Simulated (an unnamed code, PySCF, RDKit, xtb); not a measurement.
# C2H6AlLiO: a search for the lowest isomer

Task: start from the formula C2H6AlLiO, draw up candidate structures, narrow them down in stages, and characterise the one that lies lowest at 298.15 K.

Plan: many cheap relaxations first (GFN2-xTB), then density-functional screening, relaxation at B3LYP-D3(BJ)/def2-SVP, vibrations and a final energy. The numbers are computed, not measured.

7 further runs of the same task are left out: 7 set aside as unsound or not needed.

### Step 1. Possible bonding patterns

A program enumerates the bonding patterns with one Lewis structure each (two rings at most, one unusual centre or charged pair), with their diastereomers. O–O, O–halogen and N–halogen bonds and N–N–N chains are not drawn. That gives 27 candidates.

c005 [Li][CH2]C[O][AlH2]; c020 [Li][O][CH2][AlH][CH3]; c035 [Li][C@H](O)[AlH][CH3]; c037 [Li][CH2][Al]([CH3])[OH]; c092 [Li][AlH][CH2]CO; c126 [Li][AlH][O]CC; c208 [Li][O]C[CH2][AlH2]; c225 [Li][C@H](C)[AlH][OH]; c226 [Li][CH2]O[CH2][AlH2]; c291 [Li][C@H]([AlH2])OC; c296 [Li][C@](C)(O)[AlH2]; c330 [Li][O][C@H](C)[AlH2]; c348 [Li][CH2][O][AlH][CH3]; c370 [Li][AlH][CH2]OC; c419 [Li][C@H](C)[O][AlH2]; c445 [Li][CH2][C@H](O)[AlH2]; c453 [Li][CH2][CH2][AlH][OH]; c454 [Li][C@H]([AlH2])CO; c618 [Li][C@H](O)[CH2][AlH2]; c639 [Li][Al]([CH3])[CH2]O; c646 [Li][Al]([OH])[CH2]C; c661 [Li][O][Al]([CH3])[CH3]; c810 [Li][CH2][AlH][CH2]O; c918 [Li][CH2][AlH][O]C; c919 [Li][AlH][C@H](C)O; c933 [Li][Al]([CH3])[O]C; c939 [Li][O][AlH][CH2]C.

Candidates are built by distance geometry, with a force field where one applies, in up to four conformers (letters a to d). 6 starts with atoms placed at random are added, to find patterns that the rules miss.

### Step 2. First filter: tight binding

All 61 starts are relaxed the same way. One of them, c445b (enumerated, embedded by distance geometry and UFF), in full:

File start.xyz:

```xyz
11
c445b
C     -1.507133    -1.671010     0.598605
C     -0.129463    -0.983410     0.914284
Al     1.280652    -1.779525    -0.219564
Li    -2.922944    -0.804553     1.769898
O     -0.262300     0.386538     0.581911
H     -1.787735    -1.595783    -0.448433
H     -1.443541    -2.760291     0.922980
H      0.121812    -1.124239     1.982922
H      0.549175     0.832646     1.001349
H      2.802264    -1.293261    -0.105208
H      0.953940    -3.038283    -1.238684
```

On the command line:

```
$ xtb start.xyz --gfn 2 --opt
```

The program printed, shortened:

```text
* xtb version 6.7.1
[...]
          :  # basis functions                  32          :
[...]
          :  # electrons                        24          :
[...]
          :  Hamiltonian                  GFN2-xTB          :
[...]
          :  net charge                          0          :
          :  unpaired electrons                  0          :
[...]
   *** convergence criteria satisfied after 15 iterations ***
[...]
   *** GEOMETRY OPTIMIZATION CONVERGED AFTER 71 ITERATIONS ***
[...]
   *** convergence criteria satisfied after 3 iterations ***
[...]
         ::                     SUMMARY                     ::
         :::::::::::::::::::::::::::::::::::::::::::::::::::::
         :: total energy             -12.803834104618 Eh    ::
         :: gradient norm              0.000932097422 Eh/a0 ::
         :: HOMO-LUMO gap              3.283677138219 eV    ::
         ::.................................................::
         :: SCC energy               -12.951406675408 Eh    ::
         :: -> isotropic ES            0.091150225100 Eh    ::
         :: -> anisotropic ES          0.011115282356 Eh    ::
         :: -> anisotropic XC          0.002997671104 Eh    ::
         :: -> dispersion             -0.005921426454 Eh    ::
         :: repulsion energy           0.147572570789 Eh    ::
         :: add. restraining           0.000000000000 Eh    ::
         :: total charge               0.000000000000 e     ::
         :::::::::::::::::::::::::::::::::::::::::::::::::::::
[...]
        12        2.0000           -0.3479805              -9.4690 (HOMO)
        13                         -0.2273075              -6.1854 (LUMO)
[...]
          | TOTAL ENERGY              -12.803834104618 Eh   |
          | GRADIENT NORM               0.000932097422 Eh/α |
          | HOMO-LUMO GAP               3.283677138219 eV   |
           -------------------------------------------------
[...]
```

### Step 3. Distinct minima at GFN2-xTB

61 of the 61 relaxations converged; 9 ended on a minimum already found. 52 distinct structures remain, the lowest 22 here:

```tsv
label	start	SMILES after	spin	energy (kcal/mol)	note
c939a	drawn	[Li][O][AlH][CH2]C	singlet	0.0	
c661a	drawn	[Li][O][Al]([CH3])[CH3]	singlet	9.8	
c208b	drawn	[H]1[Li][O]2[CH2][CH2][AlH]12 ‡	singlet	16.3	bonds changed
c618b	drawn	[Li]1[CH2][CH][AlH2][OH]1 ‡	singlet	19.4	bonds changed
c618c	drawn	[CH2][CH]1[Li][OH][AlH2]1 ‡	singlet	19.6	bonds changed
c330a	drawn	[H]1[Li]2[CH2]1[CH]1[AlH2][O]21 ‡	singlet	24.6	bonds changed
c005a	drawn	[AlH2][O]1[Li][CH2][CH2]1 ‡	singlet	30.9	bonds changed
c126a	drawn	[Li][AlH][O]CC	singlet	31.8	
c419a	drawn	[CH3][CH]1[Li][O]1[AlH2] ‡	singlet	34.9	bonds changed
c646b	drawn	[Li][Al]([OH])[CH2]C	singlet	35.1	
c646a	drawn	[Li][Al]([OH])[CH2]C	singlet	38.3	
c355	random	[H][H].[Li][O][AlH][CH][CH2] ‡	singlet	40.2	fell apart
c005b	drawn	[Li][CH2]C[O][AlH2]	singlet	42.5	
c020a	drawn	[CH3][AlH]1[CH2]2[Li][O]21 ‡	singlet	44.4	bonds changed
c933a	drawn	[Li][Al]([CH3])[O]C	singlet	44.5	
c020c	drawn	[CH3][AlH]1[CH2]2[Li][O]21 ‡	singlet	44.7	bonds changed
c225b	drawn	[CH3][CH]1[Li][OH][AlH]1 ‡	singlet	47.3	bonds changed
c453a	drawn	[Li]1[CH2][CH2][AlH][OH]1 ‡	singlet	47.5	bonds changed
c225a	drawn	[CH3][CH]1[Li][AlH]1[OH] ‡	singlet	48.5	bonds changed
c918a	drawn	[CH3][O][AlH]1[Li][CH2]1 ‡	singlet	49.6	bonds changed
c453b	drawn	[OH][Al]1[H][Li][CH2][CH2]1 ‡	singlet	50.1	bonds changed
c037a	drawn	[CH3][Al]1[CH2][Li][OH]1 ‡	singlet	50.9	bonds changed
```

‡ marks the bonded skeleton alone, with all bonds drawn single: no Lewis structure was assigned that passes a check against the bond lengths.

### Step 4. Screening with a density functional

A choice of the minima (the low ones first, few conformers of a pattern, up to a cap) and the lowest that fell apart get a single point at r2SCAN-D4/def2-SVP on the tight-binding geometry, and one at HF/STO-3G for comparison. The lowest singlets are also tried as triplets at the same geometry (label ending in t). The first, c939a:

File input.yaml:

```yaml
crystal:
  periodic: [false, false, false]
  atoms:
    - symbol: C
      position_ang: [-0.175974, -1.374244, -0.959795]
    - symbol: C
      position_ang: [-0.474189, -2.663390, -0.182174]
    - symbol: Al
      position_ang: [-1.413037, 0.183172, -0.582081]
    - symbol: Li
      position_ang: [-2.764488, 1.165631, 2.183478]
    - symbol: O
      position_ang: [-2.059482, 0.638230, 0.856184]
    - symbol: H
      position_ang: [-1.776308, 1.019356, -1.837616]
    - symbol: H
      position_ang: [0.874589, -1.105407, -0.776265]
    - symbol: H
      position_ang: [-0.227050, -1.585227, -2.037723]
    - symbol: H
      position_ang: [0.251434, -3.447601, -0.410410]
    - symbol: H
      position_ang: [-0.445267, -2.475532, 0.890876]
    - symbol: H
      position_ang: [-1.468026, -3.038092, -0.425948]
basis:
  gaussian: {orbitals: def2-SVP}
hamiltonian: {xc: {name: r2SCAN}, dispersion: d4}
scf: {lower_state_search: off}
```

On the command line:

```
$ dft run input.yaml --threads 2 --pin off --max-ram 4350MiB --events-out events.jsonl --progress --plain --runs-dir runs
```

The program printed, shortened:

```text
Warning: RAYON_NUM_THREADS=2 ignored (pool sized by the plan → 2); use --threads N
Functional definition: r2SCAN
  name "r2SCAN"
[...]
1136 factors; their error is unknown
[...]
mean field -11014.07477706 eV, -404.7597824488 hartree, gradient 6.7e-6 eV, S^2 0.000000; 0 other end points of the search recorded, 0 dependent functions left out
reference -11014.07479739 eV, -404.7597831961 hartree; 21, 21 occupied and 78, 78 virtual orbitals, 1136 factors
Total energy: -11014.12392048 eV, -404.7615884365 hartree
Checks for a lower state left out: stability, starts, cluster_reference, orbital_swaps, neighbouring_geometries, increment
```

Run time: 1.8 s. Hardware: 2 threads of Arm Neoverse V1, shared host.

Relative energies in kcal/mol, each column from its lowest structure that stays in one piece:

```tsv
label	SMILES	spin	GFN2-xTB	HF/STO-3G	r2SCAN-D4/def2-SVP
c661a	[Li][O][Al]([CH3])[CH3]	singlet	9.8	0.0	0.0
c939a	[Li][O][AlH][CH2]C	singlet	0.0	17.2	13.7
c618c	[CH2][CH]1[Li][OH][AlH2]1 ‡	singlet	19.6	35.1	25.2
c618b	[Li]1[CH2][CH][AlH2][OH]1 ‡	singlet	19.4	33.7	25.4
c208b	[H]1[Li][O]2[CH2][CH2][AlH]12 ‡	singlet	16.3	25.5	30.6
c330a	[H]1[Li]2[CH2]1[CH]1[AlH2][O]21 ‡	singlet	24.6	62.2	51.6
c355	[H][H].[Li][O][AlH][CH][CH2] ‡	singlet	40.2	87.9	52.8
c646b	[Li][Al]([OH])[CH2]C	singlet	35.1	72.7	56.2
c646a	[Li][Al]([OH])[CH2]C	singlet	38.3	87.2	60.6
c126a	[Li][AlH][O]CC	singlet	31.8	67.8	64.9
c419a	[CH3][CH]1[Li][O]1[AlH2] ‡	singlet	34.9	61.9	72.3
c005a	[AlH2][O]1[Li][CH2][CH2]1 ‡	singlet	30.9	69.0	73.7
c661at	[Li][O][Al]([CH3])[CH3]	triplet	–	–	95.2
c939at	[Li][O][AlH][CH2]C	triplet	–	–	108.5
c618ct	[CH2][CH]1[Li][OH][AlH2]1 ‡	triplet	–	–	119.9
```

‡ marks the bonded skeleton alone, with all bonds drawn single: no Lewis structure was assigned that passes a check against the bond lengths.

### Step 5. A second chance for lost patterns

Some ordinary bonding patterns rearranged or fell apart under GFN2-xTB. Their starts are relaxed at r2SCAN-D4/def2-SVP instead (label ending in r). The first, c020ar:

File input.yaml:

```yaml
crystal:
  periodic: [false, false, false]
  atoms:
    - {symbol: C, position_ang: [-0.520720, -1.220680, -1.746648]}
    - {symbol: C, position_ang: [-0.171487, 0.949876, 0.863732]}
    - {symbol: Al, position_ang: [-0.731637, 0.624579, -1.015446]}
    - {symbol: Li, position_ang: [-1.266278, -2.153764, 0.525137]}
    - {symbol: O, position_ang: [0.023143, -2.056539, -0.846905]}
    - {symbol: H, position_ang: [-1.548233, -1.579824, -2.067404]}
    - {symbol: H, position_ang: [0.097940, -1.141405, -2.698398]}
    - {symbol: H, position_ang: [-1.325941, 1.838245, -1.872314]}
    - {symbol: H, position_ang: [-0.357870, 2.034302, 1.097950]}
    - {symbol: H, position_ang: [-0.762820, 0.288930, 1.568068]}
    - {symbol: H, position_ang: [0.888631, 0.727524, 0.967968]}
basis:
  gaussian:
    orbitals: def2-SVP
hamiltonian:
  xc: {name: r2SCAN}
  dispersion: d4
scf:
  lower_state_search: off
relax:
  f_tol: 0.01
```

On the command line:

```
$ dft run input.yaml --threads 2 --pin off --max-ram 4350MiB --events-out events.jsonl --progress --plain --runs-dir runs
```

The program printed, shortened:

```text
Warning: RAYON_NUM_THREADS=2 ignored (pool sized by the plan → 2); use --threads N
[...]
[... 2 set-up lines as earlier in the session ...]
[...]
1136 factors; their error is unknown
[...]
mean field -11011.00682986 eV, -404.6470374690 hartree, gradient 4.2e-6 eV, S^2 0.000000; 0 other end points of the search recorded, 0 dependent functions left out
[...]
reference -11011.00686150 eV, -404.6470386316 hartree; 21, 21 occupied and 78, 78 virtual orbitals, 1136 factors
[...]
Atom 7 at     0.458625     1.694929    -1.838998 Å, force     0.000323     0.000475    -0.001388 eV/Å
Atom 8 at    -1.079627     1.624256     1.078614 Å, force    -0.001151     0.001203    -0.001236 eV/Å
Atom 9 at    -1.214430    -0.079246     1.378889 Å, force     0.001539    -0.000863     0.002340 eV/Å
Atom 10 at     0.369735     0.761412     1.474090 Å, force    -0.001575    -0.002169    -0.002224 eV/Å
Dipole moment:     0.120389    -0.488045     1.080064 e Å
Checks for a lower state left out: stability, starts, cluster_reference, orbital_swaps, neighbouring_geometries, increment
```

Wall time 61 s (2 threads of Arm Neoverse V1, shared host).

Energies at r2SCAN-D4/def2-SVP after that relaxation, from the lowest structure of the screen (which was not relaxed at this level):

```tsv
label	SMILES	spin	energy (kcal/mol)
c020ar	[Li]1[CH3][AlH]2[CH2][O]12 ‡	singlet	40.7
c035ar	[CH3][Al]1[H][Li]2[H][C]21[OH] ‡	singlet	91.9
c225ar	[CH3][C]12[H][Li]1[H][Al]2[OH] ‡	singlet	47.9
```

‡ marks the bonded skeleton alone, with all bonds drawn single: no Lewis structure was assigned that passes a check against the bond lengths.

(Continued in part 2 of 3.)
